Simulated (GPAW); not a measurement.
# PtSe (Fm-3m) in GPAW: settings compared

The runs below take PtSe through relaxation of cell and atoms, with BLYP+D3M(BJ), BLYP+D3(op), BLYP+D3(BJ)+ATM.

Everything below comes from runs of GPAW 26.7.0. Logs are shortened: lines on timing, memory, paths and dates and some standing lists are left out, and cuts for length are marked. The log counts tension as positive stress, the text compression.

**1. The crystal as given**

Symmetry: Fm-3m, No. 225, cubic system. Conventional cell: a = 5.597 Å, b = 5.597 Å, c = 5.597 Å, α = 90.00°, β = 90.00°, γ = 90.00°. Around Pt (site symmetry m-3m) lie 6 Se at 2.80 Å. Se (site symmetry m-3m) is surrounded by 6 Pt at 2.80 Å.

The cell comes from a database or a generator and needn't be the stable form of this composition.

**2. Relaxation of cell and atoms, BLYP+D3M(BJ)**

The input, run.py:

```python
from ase.calculators.mixing import SumCalculator
from ase.filters import FrechetCellFilter
from ase.io import read, write
from ase.optimize import BFGS
from dftd3.ase import DFTD3
from gpaw import GPAW, PW, setup_paths

setup_paths.insert(0, '.')

atoms = read('PtSe.xyz')

calc = GPAW(mode=PW(600),
            xc='BLYP',
            kpts={'size': (8, 8, 8), 'gamma': True},
            occupations={'name': 'fermi-dirac', 'width': 0.05},
            nbands=22,
            convergence={'density': 1e-05, 'forces': 0.0001},
            eigensolver='davidson',
            maxiter=150,
            txt='gpaw.txt')
atoms.calc = SumCalculator([calc, DFTD3(method='blyp', damping='d3bjm')])
opt = BFGS(FrechetCellFilter(atoms), trajectory='relax.traj', logfile='-')
done = opt.run(fmax=0.02, steps=60)
calc.write('gs.gpw')
write('result.traj', atoms)
print('Converged:', done)
print('Cell:', atoms.cell.cellpar().round(4))
print('Volume:', round(atoms.get_volume(), 4))
print(atoms.get_scaled_positions().round(5))
```

The input, PtSe.xyz:

```xyz
2
Lattice="0.0000000000 2.7984111300 2.7984111300 2.7984111300 0.0000000000 2.7984111300 2.7984111300 2.7984111300 0.0000000000" Properties=species:S:1:pos:R:3 pbc="T T T"
Pt     2.7984111300      2.7984111300      2.7984111300
Se     0.0000000000      0.0000000000      0.0000000000
```

Potentials or basis: PAW data sets generated in the run's folder for this functional, pw.

On the command line:

```console
$ gpaw-setup -f BLYP Pt Se
$ OMP_NUM_THREADS=1 python run.py
```

gpaw.txt:

```text
__  _  _
 | _ |_)|_||  |
 |__||  | ||/\| - 26.7.0

Input parameters:
  mode=PW(ecut=600.0),
  convergence={'density': 1e-05, 'forces': 0.0001},
  eigensolver=Davidson(niter=2),
  kpts=MonkhorstPack(size=(8, 8, 8), gamma=True),
  maxiter=150,
  nbands=22,
  occupations=Occupations(name='fermi-dirac', width=0.05),
  xc=XC(name='BLYP')

Diagonalizing LCAO Hamiltonian
Converting LCAO to pw mode

                Pt

       Se

Atoms  # Å, Bohr magnetons
|   | symbol |        x |        y |        z |    initial magnetic moments |
|---|--------|----------|----------|----------|-----------------------------|
| 0 |     Pt | 2.798411 | 2.798411 | 2.798411 | ( 0.0000,  0.0000,  0.0000) |
| 1 |     Se | 0.000000 | 0.000000 | 0.000000 | ( 0.0000,  0.0000,  0.0000) |

Unit cell  # Å
| periodic |        x |        y |        z |  lengths |    angles |
|----------|----------|----------|----------|----------|-----------|
|      yes | 0.000000 | 2.798411 | 2.798411 | 3.957551 | 60.000000 |
|      yes | 2.798411 | 0.000000 | 2.798411 | 3.957551 | 60.000000 |
|      yes | 2.798411 | 2.798411 | 0.000000 | 3.957551 | 60.000000 |

Number of symmetries: 48
Symmetry operations  # r_c * U_cc + t_c -> r_c
|    | kind |            matrix            |
|----|------|------------------------------|
|  0 |  σ   |  1, 0, 0,  1, 0,-1,  1,-1, 0 |
|  1 |  C2  |  1, 0, 0,  1,-1, 0,  1, 0,-1 |
|  2 |  E   |  1, 0, 0,  0, 1, 0,  0, 0, 1 |
|  3 |  σ   |  1, 0, 0,  0, 0, 1,  0, 1, 0 |
|  4 |  C4  |  1, 0,-1,  1, 0, 0,  1,-1, 0 |
|  5 |  S6  |  1, 0,-1,  1,-1, 0,  1, 0, 0 |
|  6 |  σ   |  1, 0,-1,  0, 1,-1,  0, 0,-1 |
|  7 |  C3  |  1, 0,-1,  0, 0,-1,  0, 1,-1 |
|  8 |  S6  |  1,-1, 0,  1, 0, 0,  1, 0,-1 |
|  9 |  C4  |  1,-1, 0,  1, 0,-1,  1, 0, 0 |
| 10 |  C3  |  1,-1, 0,  0,-1, 1,  0,-1, 0 |
| 11 |  σ   |  1,-1, 0,  0,-1, 0,  0,-1, 1 |
| 12 |  σ   |  0, 1, 0,  1, 0, 0,  0, 0, 1 |
| 13 |  C4  |  0, 1, 0,  0, 1,-1, -1, 1, 0 |
| 14 |  C3  |  0, 1, 0,  0, 0, 1,  1, 0, 0 |
| 15 |  S6  |  0, 1, 0, -1, 1, 0,  0, 1,-1 |
| 16 |  C2  |  0, 1,-1,  1, 0,-1,  0, 0,-1 |
| 17 |  σ   |  0, 1,-1,  0, 1, 0, -1, 1, 0 |
| 18 |  S4  |  0, 1,-1,  0, 0,-1,  1, 0,-1 |
| 19 |  C4  |  0, 1,-1, -1, 1, 0,  0, 1, 0 |
| 20 |  C3  |  0, 0, 1,  1, 0, 0,  0, 1, 0 |
| 21 |  σ   |  0, 0, 1,  0, 1, 0,  1, 0, 0 |
[... 149 lines left out ...]
xc functional:
  name: BLYP with 2 nearest neighbor stencil

convergence criteria:
- Maximum integral of absolute [dens]ity change: 1e-05 electrons / valence electron
- Maximum change in the atomic [forces] across last 2 cycles: 0.0001 eV/Ang OR
Maximum error relative to the maximum force is below inf
- Maximum [total energy] change in last 3 cyles: 0.0005 eV / valence electron
- Maximum integral of absolute [eigenst]ate change: 4e-08 eV^2 / valence electron
maximum number of iterations: 150

SCF iterations
|iter     | |      energy | eigst |  dens |force |
|---------|-|-------------|-------|-------|------|
|iter:   1| |   -8.406614 | -0.02 |       |      |
|iter:   2| |   -8.381511 | -2.02 | -1.48 |      |
|iter:   3| |   -8.300435 | -2.23 | -1.51 |      |
|iter:   4| |   -8.296796 | -3.49 | -2.00 |      |
|iter:   5| |   -8.297317c| -3.70 | -2.26 |      |
|iter:   6| |   -8.297237c| -4.79 | -2.90 |      |
|iter:   7| |   -8.297236c| -6.19 | -3.72 |      |
|iter:   8| |   -8.297237c| -7.08 | -4.09 |      |
|iter:   9| |   -8.297237c| -8.08c| -4.84 |      |
|iter:  10| |   -8.297237c| -8.93c| -5.45c|      |
|iter:  11| |   -8.297237c| -9.90c| -6.36c|-23.00c|

Converged in 11 steps
Energy contributions relative to reference atoms: (reference = -566517.610555)

Energy contributions:
  Kinetic:          -8.079901
  Coulomb:           5.560284
  Zero:             -0.608112
  External:          0.000000
  Xc:               -5.164333
  Entropy:          -0.010351
  Spinorbit:         0.000000
  ----------------------------
  Free energy:      -8.302413
  Extrapolated:     -8.297237
[... 28 lines left out ...]
No gap
No difference between direct/indirect transitions

Stress tensor  # eV/Ang^3
|         x |         y |         z |
|-----------|-----------|-----------|
|  0.049626 |  0.000000 | -0.000000 |
|  0.000000 |  0.049626 | -0.000000 |
| -0.000000 | -0.000000 |  0.049626 |

Forces  # eV/Ang
|       x |       y |       z |
|---------|---------|---------|
| 0.00000 | 0.00000 | 0.00000 |  # Pt   0
| 0.00000 | 0.00000 | 0.00000 |  # Se   1

Interpolating wave functions to new cell

                Pt

       Se

Atoms  # Å, Bohr magnetons
|   | symbol |        x |         y |        z |    initial magnetic moments |
|---|--------|----------|-----------|----------|-----------------------------|
| 0 |     Pt | 2.755155 |  2.755155 | 2.755155 | ( 0.0000,  0.0000,  0.0000) |
| 1 |     Se | 0.000000 | -0.000000 | 0.000000 | ( 0.0000,  0.0000,  0.0000) |

Unit cell  # Å
| periodic |         x |         y |        z |  lengths |    angles |
|----------|-----------|-----------|----------|----------|-----------|
|      yes | -0.000000 |  2.755155 | 2.755155 | 3.896378 | 60.000000 |
|      yes |  2.755155 | -0.000000 | 2.755155 | 3.896378 | 60.000000 |
|      yes |  2.755155 |  2.755155 | 0.000000 | 3.896378 | 60.000000 |

Number of symmetries: 48
Symmetry operations  # r_c * U_cc + t_c -> r_c
|    | kind |            matrix            |
|----|------|------------------------------|
|  0 |  σ   |  1, 0, 0,  1, 0,-1,  1,-1, 0 |
|  1 |  C2  |  1, 0, 0,  1,-1, 0,  1, 0,-1 |
|  2 |  E   |  1, 0, 0,  0, 1, 0,  0, 0, 1 |
|  3 |  σ   |  1, 0, 0,  0, 0, 1,  0, 1, 0 |
|  4 |  C4  |  1, 0,-1,  1, 0, 0,  1,-1, 0 |
|  5 |  S6  |  1, 0,-1,  1,-1, 0,  1, 0, 0 |
|  6 |  σ   |  1, 0,-1,  0, 1,-1,  0, 0,-1 |
|  7 |  C3  |  1, 0,-1,  0, 0,-1,  0, 1,-1 |
|  8 |  S6  |  1,-1, 0,  1, 0, 0,  1, 0,-1 |
|  9 |  C4  |  1,-1, 0,  1, 0,-1,  1, 0, 0 |
| 10 |  C3  |  1,-1, 0,  0,-1, 1,  0,-1, 0 |
| 11 |  σ   |  1,-1, 0,  0,-1, 0,  0,-1, 1 |
| 12 |  σ   |  0, 1, 0,  1, 0, 0,  0, 0, 1 |
| 13 |  C4  |  0, 1, 0,  0, 1,-1, -1, 1, 0 |
| 14 |  C3  |  0, 1, 0,  0, 0, 1,  1, 0, 0 |
| 15 |  S6  |  0, 1, 0, -1, 1, 0,  0, 1,-1 |
| 16 |  C2  |  0, 1,-1,  1, 0,-1,  0, 0,-1 |
| 17 |  σ   |  0, 1,-1,  0, 1, 0, -1, 1, 0 |
| 18 |  S4  |  0, 1,-1,  0, 0,-1,  1, 0,-1 |
| 19 |  C4  |  0, 1,-1, -1, 1, 0,  0, 1, 0 |
| 20 |  C3  |  0, 0, 1,  1, 0, 0,  0, 1, 0 |
| 21 |  σ   |  0, 0, 1,  0, 1, 0,  1, 0, 0 |
[... 495 lines left out ...]
No gap
No difference between direct/indirect transitions

Stress tensor  # eV/Ang^3
|         x |         y |         z |
|-----------|-----------|-----------|
| -0.132582 | -0.000000 | -0.000000 |
| -0.000000 | -0.132582 | -0.000000 |
| -0.000000 | -0.000000 | -0.132582 |

Forces  # eV/Ang
|       x |        y |        z |
|---------|----------|----------|
| 0.00000 |  0.00000 | -0.00000 |  # Pt   0
| 0.00000 | -0.00000 |  0.00000 |  # Se   1

Interpolating wave functions to new cell

               Pt

       Se

Atoms  # Å, Bohr magnetons
|   | symbol |         x |         y |         z |    initial magnetic moments |
|---|--------|-----------|-----------|-----------|-----------------------------|
| 0 |     Pt |  2.640140 |  2.640140 |  2.640140 | ( 0.0000,  0.0000,  0.0000) |
| 1 |     Se | -0.000000 | -0.000000 | -0.000000 | ( 0.0000,  0.0000,  0.0000) |

Unit cell  # Å
| periodic |         x |         y |         z |  lengths |    angles |
|----------|-----------|-----------|-----------|----------|-----------|
|      yes | -0.000000 |  2.640140 |  2.640140 | 3.733722 | 60.000000 |
|      yes |  2.640140 | -0.000000 |  2.640140 | 3.733722 | 60.000000 |
|      yes |  2.640140 |  2.640140 | -0.000000 | 3.733722 | 60.000000 |
[... 187 lines left out ...]
SCF iterations
|iter     | |      energy | eigst |  dens |force |
|---------|-|-------------|-------|-------|------|
|iter:   1| |   -8.629714 |       |       |      |
|iter:   2| |   -8.560139 | -3.16 | -1.31 |      |
|iter:   3| |   -8.332223 | -2.19 | -1.35 |      |
|iter:   4| |   -8.331075 | -3.41 | -2.08 |      |
|iter:   5| |   -8.332808c| -3.64 | -2.41 |      |
|iter:   6| |   -8.332818c| -4.36 | -2.81 |      |
|iter:   7| |   -8.332820c| -5.70 | -3.74 |      |
|iter:   8| |   -8.332819c| -6.66 | -3.98 |      |
|iter:   9| |   -8.332819c| -7.96c| -4.87 |      |
|iter:  10| |   -8.332819c| -9.02c| -5.50c|      |
|iter:  11| |   -8.332819c|-10.25c| -6.05c|-24.18c|

Converged in 11 steps
Energy contributions relative to reference atoms: (reference = -566517.610555)

Energy contributions:
  Kinetic:          12.507723
  Coulomb:         -11.720198
  Zero:             -0.613887
  External:          0.000000
  Xc:               -8.503469
  Entropy:          -0.005975
  Spinorbit:         0.000000
  ----------------------------
  Free energy:      -8.335806
  Extrapolated:     -8.332819

dipole moment: (-19.465819, -19.465819, -19.465819)  # |e|*Ang

Fermi level: 9.777
Eigenvalues  # (at kpt = [0.000, 0.000, 0.000])
| band index |      eig [eV] | occ [0-2] |
|------------|---------------|-----------|
|          0 |       -42.616 |     2.000 |
|        ... |               |           |
|          4 |         6.572 |     2.000 |
|          5 |         6.572 |     2.000 |
|          6 |         6.572 |     2.000 |
|          7 |         6.580 |     2.000 |
|          8 |         6.580 |     2.000 |
|          9 |         8.245 |     2.000 |
[... 234 lines left out ...]
SCF iterations
|iter     | |      energy | eigst |  dens |force |
|---------|-|-------------|-------|-------|------|
|iter:   1| |   -8.314850 |       |       |      |
|iter:   2| |   -8.312667 | -4.75 | -2.06 |      |
|iter:   3| |   -8.305685c| -3.69 | -2.11 |      |
|iter:   4| |   -8.305652c| -4.91 | -2.83 |      |
|iter:   5| |   -8.305705c| -5.13 | -3.16 |      |
|iter:   6| |   -8.305713c| -5.80 | -3.56 |      |
|iter:   7| |   -8.305713c| -7.21 | -4.43 |      |
|iter:   8| |   -8.305713c| -8.15c| -4.73 |      |
|iter:   9| |   -8.305713c| -9.49c| -5.65c|      |
|iter:  10| |   -8.305713c|-10.58c| -6.28c|-24.39c|

Converged in 10 steps
Energy contributions relative to reference atoms: (reference = -566517.610555)

Energy contributions:
  Kinetic:          14.290862
  Coulomb:         -13.213877
  Zero:             -0.615147
  External:          0.000000
  Xc:               -8.764647
  Entropy:          -0.005807
  Spinorbit:         0.000000
  ----------------------------
  Free energy:      -8.308617
  Extrapolated:     -8.305713

dipole moment: (-19.390902, -19.390902, -19.390902)  # |e|*Ang

Fermi level: 9.971
Eigenvalues  # (at kpt = [0.000, 0.000, 0.000])
| band index |      eig [eV] | occ [0-2] |
|------------|---------------|-----------|
|          0 |       -42.464 |     2.000 |
|        ... |               |           |
|          4 |         6.699 |     2.000 |
|          5 |         6.699 |     2.000 |
|          6 |         6.699 |     2.000 |
|          7 |         6.712 |     2.000 |
|          8 |         6.712 |     2.000 |
|          9 |         8.416 |     2.000 |
[... 13 lines left out ...]
No gap
No difference between direct/indirect transitions

Stress tensor  # eV/Ang^3
|         x |         y |         z |
|-----------|-----------|-----------|
| -0.069988 |  0.000000 | -0.000000 |
|  0.000000 | -0.069988 | -0.000000 |
| -0.000000 | -0.000000 | -0.069988 |

Forces  # eV/Ang
|       x |       y |        z |
|---------|---------|----------|
| 0.00000 | 0.00000 |  0.00000 |  # Pt   0
| 0.00000 | 0.00000 | -0.00000 |  # Se   1

# Writing to gs.gpw (mode='')
```

It took 95 s on 1 thread of Arm Neoverse V1, shared host; peak memory 0.24 GiB.

Results:

```yaml
Free_energy: -10.8503 eV
Relaxed_volume: 18.19 Å³/atom
Relaxed_cell: a = 3.719 Å, b = 3.719 Å, c = 3.719 Å, α = 60.00°, β = 60.00°, γ = 60.00°
Space_group_after_relaxing_to_0.05_Å: Fm-3m (No. 225)
Energy_gained_by_relaxing: 225.5 meV/atom
Ionic_steps: 5
Pressure_after_relaxing: -0.1 GPa
Band_gap_on_the_k_mesh: none (metal or under the smearing width)
Dispersion_energy_per_atom: -1.271 eV
```

The path:
```
step  energy change (eV)  largest force (eV/Å)  pressure (GPa)  volume (Å³)
   1              0.0000                0.0000          -15.94        43.83
   2             -0.1849                0.0000          -13.48        41.83
   3             -0.4008                0.0000            8.62        34.41
   4             -0.4486                0.0000           -1.66        36.81
   5             -0.4509                0.0000           -0.14        36.39
```

Final structure:
```
CELL_PARAMETERS angstrom
0.00000 2.63006 2.63006
2.63006 0.00000 2.63006
2.63006 2.63006 0.00000
ATOMIC_POSITIONS crystal
Pt 0.50000 0.50000 0.50000
Se 0.00000 0.00000 0.00000
```

Levels at points of the mesh, in eV from the Fermi level:
```
           k point  band 8  band 9  band 10  band 11  band 12  band 13  band 14  band 15
(0.00, 0.00, 0.00)   -3.26   -3.26    -1.56    -1.56    -1.56     1.42    10.26    11.68
(0.50, 0.50, 0.00)   -3.22   -2.78    -1.95    -1.95    -1.33     0.09     8.74    11.70
(0.50, 0.50, 0.50)   -2.29   -2.29    -1.79     2.81     2.81     3.49     6.38     6.38
```

Caveat: the real-space grid changes only in steps as the cell moves; the volume moved by over 15 % at a fixed basis, so the end points are rough; pairwise dispersion overbinds metals, which lowers pressure and volume. The run has no spin-orbit coupling, so splittings on Pt are missing.

**3. Relaxation of cell and atoms, BLYP+D3(op)**

Changes to run.py since step 2:

```diff
@@ -20,3 +20,3 @@
             txt='gpaw.txt')
-atoms.calc = SumCalculator([calc, DFTD3(method='blyp', damping='d3bjm')])
+atoms.calc = SumCalculator([calc, DFTD3(method='blyp', damping='d3op')])
 opt = BFGS(FrechetCellFilter(atoms), trajectory='relax.traj', logfile='-')
```

PtSe.xyz is that of step 2.

Potentials or basis: PAW data sets generated in the run's folder for this functional, pw.

On the command line:

```console
$ gpaw-setup -f BLYP Pt Se
$ OMP_NUM_THREADS=1 python run.py
```

Run time: 94 s. Hardware: 1 thread of Arm Neoverse V1, shared host; peak memory 0.23 GiB.

Results (log left out):

```yaml
Free_energy: -10.2957 eV
Relaxed_volume: 18.64 Å³/atom
Relaxed_cell: a = 3.750 Å, b = 3.750 Å, c = 3.750 Å, α = 60.00°, β = 60.00°, γ = 60.00°
Space_group_after_relaxing_to_0.05_Å: Fm-3m (No. 225)
Energy_gained_by_relaxing: 166.5 meV/atom
Ionic_steps: 5
Pressure_after_relaxing: -0.1 GPa
Band_gap_on_the_k_mesh: none (metal or under the smearing width)
Dispersion_energy_per_atom: -0.967 eV
```

The path:
| step | energy change (eV) | largest force (eV/Å) | pressure (GPa) | volume (Å³) |
| --- | --- | --- | --- | --- |
| 1 | 0.0000 | 0.0000 | -13.74 | 43.83 |
| 2 | -0.1368 | 0.0000 | -11.46 | 42.10 |
| 3 | -0.3077 | 0.0000 | 5.61 | 35.81 |
| 4 | -0.3321 | 0.0000 | -0.99 | 37.55 |
| 5 | -0.3330 | 0.0000 | -0.06 | 37.28 |

Final structure:
```yaml
crystal:
  lattice:
    - [0.00000, 2.65138, 2.65138]
    - [2.65138, 0.00000, 2.65138]
    - [2.65138, 2.65138, 0.00000]
  atoms:
    - { symbol: Pt, position: [0.50000, 0.50000, 0.50000] }
    - { symbol: Se, position: [0.00000, 0.00000, 0.00000] }
```

Levels at points of the mesh, in eV from the Fermi level:
| k point | band 8 | band 9 | band 10 | band 11 | band 12 | band 13 | band 14 | band 15 |
| --- | --- | --- | --- | --- | --- | --- | --- | --- |
| (0.00, 0.00, 0.00) | -3.13 | -3.13 | -1.51 | -1.51 | -1.51 | 1.28 | 10.33 | 11.59 |
| (0.50, 0.50, 0.00) | -3.11 | -2.67 | -1.87 | -1.87 | -1.30 | 0.07 | 8.68 | 11.53 |
| (0.50, 0.50, 0.50) | -2.19 | -2.19 | -1.72 | 2.71 | 2.71 | 3.53 | 6.39 | 6.39 |

Caveat: the real-space grid changes only in steps as the cell moves; pairwise dispersion overbinds metals, which lowers pressure and volume.

(Part 1 of 2 ends here.)
